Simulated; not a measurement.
# CH4AlFO: energies of removing a hydrogen

A script is to give energies of removing a hydrogen; the system is CH4AlFO. SMILES: O[CH2][AlH][F].

Program: an electronic-structure code, driven from Python. Level of theory: r2SCAN/def2-TZVP. These are calculated values, not measurements.

**1. Starting point**

Bond lengths: O1–C2 1.342 Å, C2–Al3 1.995 Å, Al3–F4 1.698 Å, O1–H5 1.013 Å, C2–H6 1.113 Å, C2–H7 1.143 Å, Al3–H8 1.643 Å. Angles: O1–C2–Al3 107.9°, O1–C2–H6 111.2°, O1–C2–H7 109.3°, Al3–C2–H6 109.6°, Al3–C2–H7 109.5°, H6–C2–H7 109.2°, C2–O1–H5 108.9°, C2–Al3–F4 121.7°, C2–Al3–H8 117.1°, F4–Al3–H8 121.1°.

No structure file is read: the coordinates are typed or built in the script.

**2. Script**

The input, bde_ch4alfo.py:

```python
from dataclasses import dataclass

import dft as az


@dataclass
class RunConfig:
    basis_set: str = 'def2-TZVP'
    functional: str = 'r2scan'


settings = RunConfig()


def total_energy(molecule, charge=0, unpaired=0):
    calc = (
        molecule.calculation()
        .basis(gaussian=settings.basis_set)
        .functional(settings.functional)
    )
    if charge:
        calc = calc.charge(charge)
    if unpaired:
        calc = calc.spin('collinear', total=unpaired)
    return calc.run(threads=1).report['free_energy_ev']

def without(molecule, index):
    rest = az.Crystal.molecule()
    for i, site in enumerate(molecule.cartesian_sites):
        if i != index:
            rest = rest.atom(site.symbol, site.position_ang)
    return rest

geometry_ang = [
    ('O', (-0.3833, 1.3178, -0.6134)),
    ('C', (0.2084, 0.5362, 0.3026)),
    ('Al', (-0.1201, -1.3638, -0.2086)),
    ('F', (-1.6887, -2.0091, -0.2842)),
    ('H', (-0.2513, 2.2872, -0.3513)),
    ('H', (-0.2021, 0.7258, 1.3195)),
    ('H', (1.3323, 0.7418, 0.3059)),
    ('H', (1.1969, -2.293, -0.5263)),
]
mol = az.Crystal.molecule()
for symbol, xyz in geometry_ang:
    mol = mol.atom(symbol, xyz)

whole = total_energy(mol, 0)
hydrogen = total_energy(az.Crystal.molecule().atom('H', (0, 0, 0)), 0, 1)
print(f'E(molecule) = {whole:.5f} eV, E(H) = {hydrogen:.5f} eV')
for index in [4, 6, 7]:
    radical = total_energy(without(mol, index), 0, 1)
    print(f'H{index}: homolysis {23.060548 * (radical + hydrogen - whole):.1f} kcal/mol')
    anion = total_energy(without(mol, index), -1)
    print(f'H{index}: loss of a proton {23.060548 * (anion - whole):.1f} kcal/mol')
```

**3. The calls as engine input**

The package turns the script's settings into the engine's input (first run):

```yaml
crystal:
  periodic: [false, false, false]
  atoms:
    - { symbol: O, position_ang: [-0.3833, 1.3178, -0.6134] }
    - { symbol: C, position_ang: [0.2084, 0.5362, 0.3026] }
    - { symbol: Al, position_ang: [-0.1201, -1.3638, -0.2086] }
    - { symbol: F, position_ang: [-1.6887, -2.0091, -0.2842] }
    - { symbol: H, position_ang: [-0.2513, 2.2872, -0.3513] }
    - { symbol: H, position_ang: [-0.2021, 0.7258, 1.3195] }
    - { symbol: H, position_ang: [1.3323, 0.7418, 0.3059] }
    - { symbol: H, position_ang: [1.1969, -2.293, -0.5263] }
basis:
  gaussian:
    orbitals: def2-TZVP
hamiltonian:
  xc: r2scan
```

**4. Running it**

Run with:

```bash
$ python bde_ch4alfo.py
```

Log:

```text
E(molecule) = -12463.23775 eV, E(H) = -13.60370 eV
H4: homolysis 86.0 kcal/mol
H4: loss of a proton 372.3 kcal/mol
H6: homolysis 95.6 kcal/mol
H6: loss of a proton 411.5 kcal/mol
H7: homolysis 81.6 kcal/mol
H7: loss of a proton 384.4 kcal/mol
```

It took 70 s on 1 thread of Arm Neoverse V1, shared host; peak memory 0.36 GiB.

**5. Inputs of later runs**

The engine's inputs for some of the other runs:

Run 2, against run 1:

```diff
@@ -4,8 +4 @@
-    - { symbol: O, position_ang: [-0.3833, 1.3178, -0.6134] }
-    - { symbol: C, position_ang: [0.2084, 0.5362, 0.3026] }
-    - { symbol: Al, position_ang: [-0.1201, -1.3638, -0.2086] }
-    - { symbol: F, position_ang: [-1.6887, -2.0091, -0.2842] }
-    - { symbol: H, position_ang: [-0.2513, 2.2872, -0.3513] }
-    - { symbol: H, position_ang: [-0.2021, 0.7258, 1.3195] }
-    - { symbol: H, position_ang: [1.3323, 0.7418, 0.3059] }
-    - { symbol: H, position_ang: [1.1969, -2.293, -0.5263] }
+    - { symbol: H, position_ang: [0.0, 0.0, 0.0] }
@@ -16,0 +10,3 @@
+magnetization:
+  spin_polarized: true
+  initial_magnetization: 1.0
```

Run 6, against run 1:

```diff
@@ -10 +9,0 @@
-    - { symbol: H, position_ang: [1.3323, 0.7418, 0.3059] }
@@ -16,0 +16 @@
+total_charge: -1.0
```

Run 8, against run 1:

```diff
@@ -11 +10,0 @@
-    - { symbol: H, position_ang: [1.1969, -2.293, -0.5263] }
@@ -16,0 +16 @@
+total_charge: -1.0
```

**6. What the script built**

Run 8 starts from these 7 atoms:

```xyz
7

O    -0.383    1.318   -0.613
C     0.208    0.536    0.303
Al   -0.120   -1.364   -0.209
F    -1.689   -2.009   -0.284
H    -0.251    2.287   -0.351
H    -0.202    0.726    1.319
H     1.332    0.742    0.306
```

Lines on the test bed's own set-up are left out of the output.

**7. What each run gave**

One row for each of the 8 runs:

```csv
run,system,unpaired or total moment,energy (eV),<S²>,SCF cycles,CPU time (s)
1,CH4AlFO,not set,-12463.2378,0.00,16,5.6
2,H,1,-13.6037,0.75,8,0.29
3,CH3AlFO,1,-12445.9044,0.76,38,19
4,"CH3AlFO, charge -1",not set,-12447.0927,0.00,23,6.7
5,CH3AlFO,1,-12445.4902,0.76,17,10
6,"CH3AlFO, charge -1",not set,-12445.3938,0.00,23,7
7,CH3AlFO,1,-12446.0974,0.75,20,12
8,"CH3AlFO, charge -1",not set,-12446.5680,0.00,24,9.4
```

Totals carry meaning only in balanced differences at one level of theory.

**8. Results**

| quantity | value |
| --- | --- |
| weakest bond to hydrogen among those tried (homolysis) | H7 (counted from 0), 81.6 kcal/mol |
| easiest loss of a proton among those tried | H4, 372.3 kcal/mol |
| runs compared | 8 |

What this shows: The fragments aren't relaxed and zero-point energy is left out, so these aren't bond dissociation enthalpies. Losing a bare proton in the gas phase costs far more than homolysis, as charges must be parted. All 8 runs converged, in 8 to 38 cycles. The geometry is a force-field or estimated start, not a minimum of this method, and the basis set is short of its limit. All parts are taken at fixed geometry, without zero-point energy. Anions want diffuse functions, which this basis lacks.
